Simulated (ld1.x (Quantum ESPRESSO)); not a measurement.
# Pseudopotential generation for Tl: PAW, PBE

Aim: build the potential from the settings below, then test how well it stands in for the atom: other configurations, scattering, ghost states and the plane-wave cutoff that it needs.

Method: ld1.x (Quantum ESPRESSO) 7.5, PBE, scalar-relativistic.

**1. Settings**

Typed settings, in words:

| Quantity | Value |
| --- | --- |
| element | thallium (Tl, Z = 81) |
| type | PAW |
| frozen core | [Kr] 4d10 4f14 |
| valence charge | 21 |
| reference configuration | 5s2 5p6 5d10 6s2 6p1 |
| partial waves | 5s (bound): rcut 1.10, rcutus 1.20 bohr; 6s (bound): rcut 1.10, rcutus 1.20 bohr; 5p (bound): rcut 1.30, rcutus 1.40 bohr; 6p (bound): rcut 1.30, rcutus 1.40 bohr; 5d (bound): rcut 2.10, rcutus 2.25 bohr; 5d channel at -0.45 Ry: rcut 2.10, rcutus 2.25 bohr |
| local potential | all-electron potential smoothed inside 1.10 bohr (lloc = -2) |
| core correction | not asked for |
| augmentation charge | BESSEL, radius 1.20 bohr |

An earlier all-electron run gives the scale for the radii.

All-electron outer shells of the reference configuration (PBE, scalar-relativistic, ld1.x):

| shell | level (eV) | outermost node (bohr) | outermost maximum (bohr) |
| --- | --- | --- | --- |
| 4d | -375.02 | 0.19 | 0.39 |
| 5s | -131.00 | 0.46 | 0.80 |
| 4f | -114.03 | – | 0.36 |
| 5p | -76.10 | 0.50 | 0.91 |
| 5d | -15.49 | 0.53 | 1.11 |
| 6s | -9.55 | 1.04 | 2.08 |
| 6p | -2.37 | 1.23 | 2.91 |

**2. Generation**

File Tl.in:

```
 &input
   title='Tl', zed=81., rel=1, dft='PBE', iswitch=3,
   config='[Xe] 4f14 5d10 6s2 6p1',
   nld=3, rlderiv=2.45, eminld=-12.0, emaxld=5.0, deld=0.04
 /
 &inputp
   pseudotype=3, lpaw=.true., tm=.true., lloc=-2, rcloc=1.10,
   nlcc=.false.,
   which_augfun='BESSEL', rmatch_augfun=1.20,
   file_pseudopw='Tl.UPF', file_wfcaegen='ae.wfc', file_wfcncgen='nc.wfc', file_beta='beta', file_chi='chi', file_wfcusgen='us.wfc'
 /
6
5S  1  0   2.00   0.00  1.10  1.20  0.0
6S  2  0   2.00   0.00  1.10  1.20  0.0
5P  2  1   6.00   0.00  1.30  1.40  0.0
6P  3  1   1.00   0.00  1.30  1.40  0.0
5D  3  2  10.00   0.00  2.10  2.25  0.0
5D  3  2   0.00  -0.45  2.10  2.25  0.0
 &test
   configts(1)='5s2 5p6 5d10 6s2 6p1'
 /
```

Launch:

```sh
$ ld1.x < Tl.in > Tl.out
```

What the program wrote to Tl.out (without the banner and most projector matrices):

```text
     Program LD1 v.7.5
     --------------------------- All-electron run ----------------------------

     Tl
     scalar relativistic calculation

     atomic number is 81.00
     dft =PBE   lsd =0 sic =0 latt =0  beta=0.20 tr2=1.0E-14
     Exchange-correlation= PBE
                           (   1   4   3   4   0   0   0)
     mesh =1281 r(mesh) = 100.03807 a.u. xmin = -7.00 dx = 0.01250
     1 Ry =  13.60569312 eV, c = 137.03599908

     n l     nl                  e(Ry)          e(Ha)          e(eV)
     1 0     1S 1( 2.00)     -6294.3326     -3147.1663    -85638.7575
     2 0     2S 1( 2.00)     -1120.6766      -560.3383    -15247.5817
     2 1     2P 1( 6.00)      -963.6756      -481.8378    -13111.4741
     3 0     3S 1( 2.00)      -267.4966      -133.7483     -3639.4772
     3 1     3P 1( 6.00)      -222.3208      -111.1604     -3024.8283
     4 0     4S 1( 2.00)       -59.7044       -29.8522      -812.3193
     4 1     4P 1( 6.00)       -44.9000       -22.4500      -610.8951
     3 2     3D 1(10.00)      -175.5770       -87.7885     -2388.8473
     5 0     5S 1( 2.00)        -9.6283        -4.8142      -131.0001
     5 1     5P 1( 6.00)        -5.5930        -2.7965       -76.0966
     4 2     4D 1(10.00)       -27.5636       -13.7818      -375.0225
     4 3     4F 1(14.00)        -8.3807        -4.1904      -114.0254
     5 2     5D 1(10.00)        -1.1382        -0.5691       -15.4857
     6 0     6S 1( 2.00)        -0.7016        -0.3508        -9.5458
     6 1     6P 1( 1.00)        -0.1742        -0.0871        -2.3703

     final scf error:  7.8E-15 reached in  26 iterations

     Etot =  -40491.900530 Ry,  -20245.950265 Ha, -550920.372580 eV

     Ekin =   45624.297902 Ry,   22812.148951 Ha,  620750.196201 eV
     Encl = -101000.877865 Ry,  -50500.438932 Ha,-1374186.949381 eV
     Eh   =   15641.308833 Ry,    7820.654417 Ha,  212810.848030 eV
     Exc  =    -756.629401 Ry,    -378.314700 Ha,  -10294.467431 eV

     normalization and overlap integrals

     s(1S/1S) =  1.000000  <r> =   0.0163  <r2> =    0.0004  r(max) =   0.0100
     s(2S/2S) =  1.000000  <r> =   0.0687  <r2> =    0.0056  r(max) =   0.0582
     s(2P/2P) =  1.000000  <r> =   0.0623  <r2> =    0.0048  r(max) =   0.0482
     s(3S/3S) =  1.000000  <r> =   0.1775  <r2> =    0.0361  r(max) =   0.1642
     s(3P/3P) =  1.000000  <r> =   0.1793  <r2> =    0.0373  r(max) =   0.1642
     s(4S/4S) =  1.000000  <r> =   0.3916  <r2> =    0.1730  r(max) =   0.3699
     s(4P/4P) =  1.000000  <r> =   0.4176  <r2> =    0.1981  r(max) =   0.3889
     s(3D/3D) =  1.000000  <r> =   0.1624  <r2> =    0.0309  r(max) =   0.1327
     s(5S/5S) =  1.000000  <r> =   0.8770  <r2> =    0.8622  r(max) =   0.8030
     s(5P/5P) =  1.000000  <r> =   1.0076  <r2> =    1.1466  r(max) =   0.9099
     s(4D/4D) =  1.000000  <r> =   0.4398  <r2> =    0.2233  r(max) =   0.3938
     s(4F/4F) =  1.000000  <r> =   0.4677  <r2> =    0.2629  r(max) =   0.3563
     s(5D/5D) =  1.000000  <r> =   1.3903  <r2> =    2.2762  r(max) =   1.1113
     s(6S/6S) =  1.000000  <r> =   2.4783  <r2> =    7.0215  r(max) =   2.0762
     s(6P/6P) =  1.000000  <r> =   3.8559  <r2> =   17.6756  r(max) =   2.9097

     ------------------------ End of All-electron run ------------------------

     --------------------- Generating PAW atomic setup --------------------

      Generating local potential from pseudized AE potential:
      Matching radius rcloc =   1.1000
      Enforcing V''(0)=0 (lloc=-2)

      Local pseudo, rcloc= 1.111 Estimated cut-off energy=    25.66 Ry

      Computing core charge for PAW:

       r > 0.69 : true rho core
       r < 0.69 : rho core = a sin(br)/r    a=  65.35  b=   3.88

      Integrated core pseudo-charge :  15.27
      Wfc-us  5S rcutus= 1.198  Estimated cut-off energy=    37.09 Ry
      Wfc-us  6S rcutus= 1.198  Estimated cut-off energy=    69.22 Ry
      Wfc-us  5P rcutus= 1.392  Estimated cut-off energy=    43.37 Ry
      Wfc-us  6P rcutus= 1.392  Estimated cut-off energy=    75.25 Ry
      Wfc-us  5D rcutus= 2.238  Estimated cut-off energy=    24.03 Ry
      Wfc-us  5D rcutus= 2.238  Estimated cut-off energy=    37.14 Ry

     Required augmentation: BESSEL   radius:    1.200000
     Suggested rho cutoff for augmentation:  67.48 Ry

     Estimated PAW energy =-1062.562897 Ryd

     The PAW screened D coefficients
    21.44307     6.59937     0.00000     0.00000     0.00000     0.00000
     6.59937     2.10523     0.00000     0.00000     0.00000     0.00000
     0.00000     0.00000     4.54369     1.42794     0.00000     0.00000
     0.00000     0.00000     1.42794     0.36153     0.00000     0.00000
     0.00000     0.00000     0.00000     0.00000    -0.65071    -0.09752
     0.00000     0.00000     0.00000     0.00000    -0.09752     0.04535

     The PAW descreened D coefficients (US)
     5.53945     1.47753     0.00000     0.00000     0.00000     0.00000
     1.47753     0.44691     0.00000     0.00000     0.00000     0.00000
     0.00000     0.00000     1.88333    -0.12405     0.00000     0.00000
     0.00000     0.00000    -0.12405    -0.24735     0.00000     0.00000
     0.00000     0.00000     0.00000     0.00000    12.36679     5.59179
     0.00000     0.00000     0.00000     0.00000     5.59179     1.98333

     ------------------- End of pseudopotential generation -------------------

     [... the all-electron block is printed once more ...]


     Computing logarithmic derivative in   2.45793
     Computing logarithmic derivative in   2.45793
     Computing the partial wave expansion
     R is outside the sphere for l=    0 j= 0.00
     R is outside the sphere for l=    0 j= 0.00
     R is outside the sphere for l=    1 j= 0.00
     R is outside the sphere for l=    1 j= 0.00
     R is outside the sphere for l=    2 j= 0.00
     R is outside the sphere for l=    2 j= 0.00

     ---------------------- Testing the pseudopotential ----------------------

     Tl
     scalar relativistic calculation

     atomic number is 81.00   valence charge is 21.00
     dft = SLA  PW   PBX  PBC   lsd =0 sic =0 latt =0  beta=0.20 tr2=1.0E-14
     mesh =1281 r(mesh) = 100.03807 xmin = -7.00 dx = 0.01250

     n l     nl             e AE (Ry)        e PS (Ry)    De AE-PS (Ry)
     1 0     5S   1( 2.00)       -9.62833       -9.62814       -0.00019
     2 1     5P   1( 6.00)       -5.59299       -5.59287       -0.00012
     3 2     5D   1(10.00)       -1.13818       -1.13812       -0.00006
     2 0     6S   1( 2.00)       -0.70160       -0.70156       -0.00004
     3 1     6P   1( 1.00)       -0.17421       -0.17420       -0.00001

     eps = 6.4E-15  iter = 12

     Etot =  -40491.900530 Ry,  -20245.950265 Ha, -550920.372580 eV
     Etotps = -1062.562836 Ry,    -531.281418 Ha,  -14456.903871 eV

     Ekin =     567.793813 Ry,     283.896907 Ha,    7725.228379 eV
     Encl =   -1164.401520 Ry,    -582.200760 Ha,  -15842.489747 eV
     Ehrt =     290.675110 Ry,     145.337555 Ha,    3954.836352 eV
     Ecxc =    -756.630240 Ry,    -378.315120 Ha,  -10294.478855 eV

     ---------------------- End of pseudopotential test ----------------------
```

It took 2.1 s on 1 thread of Neoverse-V2, shared host. This counts the later configuration tests of the new file too.

All-electron and pseudo partial waves u(r) = r·R(r), from the program's wave files:

```tsv
r (bohr)	5s AE	5s PS	5d AE	5d PS
0.113	0.4412	0.5094	0.3081	0.0013
0.225	-0.2748	0.9605	-0.2035	0.0101
0.338	-0.6931	1.3163	-0.4680	0.0330
0.450	-0.0708	1.5426	-0.2718	0.0736
0.563	0.6763	1.6361	0.0947	0.1338
0.675	1.1305	1.6073	0.4365	0.2106
0.788	1.2846	1.4839	0.6915	0.3007
0.900	1.2363	1.3037	0.8486	0.3955
1.013	1.0840	1.0988	0.9264	0.4884
1.125	0.8987	0.8995	0.9454	0.5697
1.238	0.7157	0.7157	0.9249	0.6338
1.350	0.5562	0.5562	0.8805	0.6749
1.463	0.4229	0.4229	0.8221	0.6916
1.575	0.3179	0.3179	0.7579	0.6843
1.688	0.2359	0.2359	0.6915	0.6564
1.800	0.1741	0.1741	0.6271	0.6138
1.913	0.1272	0.1272	0.5653	0.5620
2.025	0.0927	0.0927	0.5080	0.5077
2.138	0.0672	0.0672	0.4548	0.4548
2.250	0.0487	0.0487	0.4066	0.4066
2.363	0.0350	0.0350	0.3625	0.3625
2.475	0.0252	0.0252	0.3230	0.3230
2.588	0.0181	0.0181	0.2873	0.2873
2.700	0.0130	0.0130	0.2555	0.2555
2.813	0.0093	0.0093	0.2269	0.2269
2.925	0.0066	0.0066	0.2015	0.2015
```

**3. Configuration tests**

File Tl.test.in:

```
 &input
   title='Tl', zed=81., rel=1, dft='PBE', iswitch=2,
   config='[Xe] 4f14 5d10 6s2 6p1'
 /
 &test
   file_pseudo='Tl.UPF', nconf=8,
   configts(1)='5s2 5p6 5d10 6s2 6p1',
   configts(2)='5s2 5p6 5d10 6s2 6p0',
   configts(3)='5s2 5p6 5d10 6s1 6p0',
   configts(4)='5s2 5p6 5d10 6s0 6p0',
   configts(5)='5s2 5p5 5d10 6s2 6p1',
   configts(6)='5s2 5p6 5d10 6s2 6p0.5',
   configts(7)='5s2 5p6 5d10 6s1 6p2',
   configts(8)='5s2 5p6 5d9 6s2 6p1'
 /
```

Launch:

```sh
$ ld1.x < Tl.test.in > Tl.test.out
```

Tl.test.out, the pseudopotential blocks, each with the warnings that came before it:

```text
     ---------------------- Testing the pseudopotential ----------------------

     Tl
     scalar relativistic calculation

     atomic number is 81.00   valence charge is 21.00
     dft =SLA  PW   PBX  PBC   lsd =0 sic =0 latt =0  beta=0.20 tr2=1.0E-14
     mesh =1281 r(mesh) = 100.03807 xmin = -7.00 dx = 0.01250

     n l     nl             e AE (Ry)        e PS (Ry)    De AE-PS (Ry)
     1 0     5S   1( 2.00)       -9.62833       -9.62814       -0.00019
     2 1     5P   1( 6.00)       -5.59299       -5.59287       -0.00012
     3 2     5D   1(10.00)       -1.13818       -1.13812       -0.00006
     2 0     6S   1( 2.00)       -0.70160       -0.70156       -0.00004
     3 1     6P   1( 1.00)       -0.17421       -0.17420       -0.00001

     eps = 6.4E-15  iter = 12

     Etot =  -40491.900530 Ry,  -20245.950265 Ha, -550920.372581 eV
     Etotps = -1062.562836 Ry,    -531.281418 Ha,  -14456.903871 eV

     Ekin =     567.793813 Ry,     283.896907 Ha,    7725.228379 eV
     Encl =   -1164.401520 Ry,    -582.200760 Ha,  -15842.489748 eV
     Ehrt =     290.675111 Ry,     145.337555 Ha,    3954.836352 eV
     Ecxc =    -756.630240 Ry,    -378.315120 Ha,  -10294.478855 eV

     ---------------------- End of pseudopotential test ----------------------

     ---------------------- Testing the pseudopotential ----------------------

     Tl
     [...]
     n l     nl             e AE (Ry)        e PS (Ry)    De AE-PS (Ry)
     1 0     5S   1( 2.00)      -10.16343      -10.16290       -0.00054
     2 1     5P   1( 6.00)       -6.12892       -6.12845       -0.00048
     3 2     5D   1(10.00)       -1.67244       -1.67229       -0.00014
     2 0     6S   1( 2.00)       -1.19866       -1.19864       -0.00003
     3 1     6P   1( 0.00)       -0.60196       -0.60194       -0.00002

     eps = 6.0E-15  iter = 14

     Etot =  -40491.520765 Ry,  -20245.760383 Ha, -550915.205618 eV
     Etotps = -1062.182903 Ry,    -531.091452 Ha,  -14451.734622 eV
     dEtot_ae =       0.379765 Ry
     dEtot_ps =       0.379933 Ry,   Delta E=      -0.000168 Ry

     [...]
     ---------------------- End of pseudopotential test ----------------------

     ---------------------- Testing the pseudopotential ----------------------

     Tl
     [...]
     n l     nl             e AE (Ry)        e PS (Ry)    De AE-PS (Ry)
     1 0     5S   1( 2.00)      -10.94332      -10.93977       -0.00355
     2 1     5P   1( 6.00)       -6.90921       -6.90650       -0.00271
     3 2     5D   1(10.00)       -2.43702       -2.43774        0.00072
     2 0     6S   1( 1.00)       -1.86485       -1.86482       -0.00003
     3 1     6P   1( 0.00)       -1.17805       -1.17810        0.00005

     eps = 5.5E-15  iter = 16

     Etot =  -40489.993497 Ry,  -20244.996748 Ha, -550894.426070 eV
     Etotps = -1060.655116 Ry,    -530.327558 Ha,  -14430.948022 eV
     dEtot_ae =       1.907033 Ry
     dEtot_ps =       1.907720 Ry,   Delta E=      -0.000686 Ry

     [...]
     ---------------------- End of pseudopotential test ----------------------

     ---------------------- Testing the pseudopotential ----------------------

     Tl
     [...]
     n l     nl             e AE (Ry)        e PS (Ry)    De AE-PS (Ry)
     1 0     5S   1( 2.00)      -11.78637      -11.78055       -0.00581  !
     2 1     5P   1( 6.00)       -7.75114       -7.74667       -0.00446
     3 2     5D   1(10.00)       -3.25725       -3.25974        0.00248
     2 0     6S   1( 0.00)       -2.57367       -2.57410        0.00043
     3 1     6P   1( 0.00)       -1.80271       -1.80327        0.00055

     eps = 3.7E-15  iter = 24

     Etot =  -40487.778213 Ry,  -20243.889107 Ha, -550864.285603 eV
     Etotps = -1058.438938 Ry,    -529.219469 Ha,  -14400.795374 eV
     dEtot_ae =       4.122317 Ry
     dEtot_ps =       4.123898 Ry,   Delta E=      -0.001582 Ry

     [...]
     ---------------------- End of pseudopotential test ----------------------

     Warning: n=3, l=2 expected 0 nodes, found 1
     ---------------------- Testing the pseudopotential ----------------------

     Tl
     [...]
     n l     nl             e AE (Ry)        e PS (Ry)    De AE-PS (Ry)
     1 0     5S   1( 2.00)      -10.72274      -10.74262        0.01988  !
     2 1     5P   1( 5.00)       -6.64569       -6.66446        0.01877  !
     3 2     5D   1(10.00)       -2.08022       -2.06853       -0.01168  !
     2 0     6S   1( 2.00)       -1.39169       -1.38915       -0.00254
     3 1     6P   1( 1.00)       -0.72082       -0.71995       -0.00087

     eps = 4.1E-15  iter = 23

     Etot =  -40485.801917 Ry,  -20242.900958 Ha, -550837.396719 eV
     Etotps = -1056.446516 Ry,    -528.223258 Ha,  -14373.687098 eV
     dEtot_ae =       6.098613 Ry
     dEtot_ps =       6.116320 Ry,   Delta E=      -0.017707 Ry

     [...]
     ---------------------- End of pseudopotential test ----------------------

     ---------------------- Testing the pseudopotential ----------------------

     Tl
     [...]
     n l     nl             e AE (Ry)        e PS (Ry)    De AE-PS (Ry)
     1 0     5S   1( 2.00)       -9.87881       -9.87852       -0.00029
     2 1     5P   1( 6.00)       -5.84385       -5.84362       -0.00023
     3 2     5D   1(10.00)       -1.38862       -1.38850       -0.00012
     2 0     6S   1( 2.00)       -0.93669       -0.93666       -0.00004
     3 1     6P   1( 0.50)       -0.37588       -0.37587       -0.00002

     eps = 5.2E-15  iter = 15

     Etot =  -40491.764317 Ry,  -20245.882159 Ha, -550918.519309 eV
     Etotps = -1062.426569 Ry,    -531.213285 Ha,  -14455.049867 eV
     dEtot_ae =       0.136213 Ry
     dEtot_ps =       0.136267 Ry,   Delta E=      -0.000054 Ry

     [...]
     ---------------------- End of pseudopotential test ----------------------

     ---------------------- Testing the pseudopotential ----------------------

     Tl
     [...]
     n l     nl             e AE (Ry)        e PS (Ry)    De AE-PS (Ry)
     1 0     5S   1( 2.00)       -9.77188       -9.76965       -0.00222
     2 1     5P   1( 6.00)       -5.73673       -5.73526       -0.00147
     3 2     5D   1(10.00)       -1.27309       -1.27351        0.00042
     2 0     6S   1( 1.00)       -0.79315       -0.79306       -0.00009
     3 1     6P   1( 2.00)       -0.23323       -0.23322       -0.00001

     eps = 3.4E-15  iter = 17

     Etot =  -40491.356445 Ry,  -20245.678222 Ha, -550912.969924 eV
     Etotps = -1062.018675 Ry,    -531.009338 Ha,  -14449.500188 eV
     dEtot_ae =       0.544085 Ry
     dEtot_ps =       0.544161 Ry,   Delta E=      -0.000075 Ry

     [...]
     ---------------------- End of pseudopotential test ----------------------

     ---------------------- Testing the pseudopotential ----------------------

     Tl
     [...]
     n l     nl             e AE (Ry)        e PS (Ry)    De AE-PS (Ry)
     1 0     5S   1( 2.00)      -10.58686      -10.57173       -0.01513  !
     2 1     5P   1( 6.00)       -6.53251       -6.51582       -0.01669  !
     3 2     5D   1( 9.00)       -2.00971       -2.02760        0.01790  !
     2 0     6S   1( 2.00)       -1.37813       -1.37888        0.00075
     3 1     6P   1( 1.00)       -0.71680       -0.71700        0.00020

     eps = 5.6E-15  iter = 22

     Etot =  -40490.339553 Ry,  -20245.169776 Ha, -550899.134403 eV
     Etotps = -1060.992801 Ry,    -530.496400 Ha,  -14435.542452 eV
     dEtot_ae =       1.560977 Ry
     dEtot_ps =       1.570035 Ry,   Delta E=      -0.009058 Ry

     [...]
     ---------------------- End of pseudopotential test ----------------------
```

Excitation and ionisation energies from 5s2 5p6 5d10 6s2 6p1, with the error of the potential. A star marks tests that logged a warning.

```csv
valence configuration,charge,ΔE all-electron (eV),error AE − PS (meV)
5s2 5p6 5d10 6s2 6p0,+1,5.167,-2.3
5s2 5p6 5d10 6s1 6p0,+2,25.947,-9.3
5s2 5p6 5d10 6s0 6p0,+3,56.087,-22
5s2 5p5 5d10 6s2 6p1 *,+1,82.976,-241
5s2 5p6 5d10 6s2 6p0.5,+0.5,1.853,-0.7
5s2 5p6 5d10 6s1 6p2,0,7.403,-1.0
5s2 5p6 5d9 6s2 6p1,+1,21.238,-123
```

**4. Logarithmic derivatives**

Taken from the files of the generation run. The phase is arctan(r·u′/u) with u = r·R, unwrapped, with energies in Ry. A pole is an energy at which the radial function vanishes at the test radius. The pseudo phase is shifted by a multiple of π to meet the all-electron one at the reference energy. Levels narrower than the energy grid can be missing from the poles. Left out: d, where the overlap operator is not positive , so their phases aren't trusted. The last column is the largest difference on the grid between −1 and +1 Ry.

```tsv
channel	radius (bohr)	reference (Ry)	poles AE	poles PS	window around the reference with phases within 0.05 rad (Ry)	largest difference near zero (rad)
s	2.46	-0.70	-9.62, 1.35	-9.62, 1.35	the whole range	0.000
p	2.46	-0.17	-5.56, 3.31	-5.56, 3.31	the whole range	0.000
```

Phases (rad) along the scan:

```tsv
E (Ry)	s AE	s PS	p AE	p PS
-12.00	1.446	1.446	1.448	1.448
-11.52	1.443	1.443	1.446	1.446
-11.04	1.440	1.440	1.443	1.443
-10.56	1.436	1.436	1.440	1.440
-10.08	1.431	1.431	1.436	1.436
-9.60	-1.674	-1.673	1.432	1.432
-9.12	-1.714	-1.714	1.428	1.428
-8.64	-1.720	-1.720	1.423	1.423
-8.16	-1.726	-1.726	1.418	1.418
-7.68	-1.732	-1.732	1.412	1.412
-7.20	-1.738	-1.738	1.405	1.405
-6.72	-1.746	-1.746	1.396	1.396
-6.24	-1.755	-1.755	1.381	1.381
-5.76	-1.765	-1.765	1.314	1.314
-5.28	-1.777	-1.777	-1.729	-1.729
-4.80	-1.791	-1.791	-1.758	-1.758
-4.32	-1.809	-1.809	-1.776	-1.776
-3.84	-1.832	-1.832	-1.793	-1.793
-3.36	-1.863	-1.863	-1.813	-1.813
-2.88	-1.908	-1.908	-1.839	-1.839
-2.40	-1.977	-1.977	-1.871	-1.871
-1.92	-2.103	-2.103	-1.917	-1.917
-1.44	-2.388	-2.388	-1.985	-1.985
-0.96	-3.183	-3.183	-2.099	-2.099
-0.48	-4.093	-4.093	-2.326	-2.326
0.00	-4.437	-4.437	-2.859	-2.859
0.48	-4.584	-4.584	-3.729	-3.729
0.96	-4.666	-4.666	-4.231	-4.231
1.44	-4.721	-4.721	-4.446	-4.446
1.92	-4.765	-4.765	-4.559	-4.559
2.40	-4.803	-4.804	-4.628	-4.628
2.88	-4.841	-4.842	-4.678	-4.678
3.36	-4.883	-4.885	-4.716	-4.716
3.84	-4.935	-4.938	-4.749	-4.749
4.32	-5.007	-5.013	-4.780	-4.779
4.80	-5.121	-5.135	-4.810	-4.809
```

**5. Plane-wave convergence, by spherical Bessel functions**

This step uses the generator's waves and projectors in a separate script. Basis: spherical Bessel functions vanishing at 20 bohr, q² up to the cutoff; potential fixed at the reference.

No cutoffs are read. The overlap operator is not positive in d (lowest eigenvalue -0.608), so the test is not defined there. The ghost test is not conclusive.

**6. Outcome**

| quantity | value |
| --- | --- |
| cutoffs | not determined |
| bound ghosts | not determined |
| largest test error (AE − PS) | -241 meV, for 5s2 5p5 5d10 6s2 6p1 (this test logged a warning) |
| largest phase difference near zero energy, channels read | 0.000 rad |
| lowest eigenvalue of the overlap (Bessel basis) | -0.608 (d) |

The overlap operator is not positive definite in d, so a plane-wave run would break down once the basis is large enough. By total energies transferability is fair for so large an energy: the largest error is 241 meV on 83.0 eV, for 5s2 5p5 5d10 6s2 6p1. That test lies far up in energy; among those under 40 eV, nearer to bonding, the largest error is 123 meV. No cutoffs are read. Ghosts could not be judged. Near zero energy the phases of the channels with partial waves that could be evaluated agree within 0.001 rad. Note that the frozen 4f shell (-114 eV) lies hardly deeper, if at all, than the valence 5s shell (-131 eV). All of this concerns the isolated atom, not yet a solid.
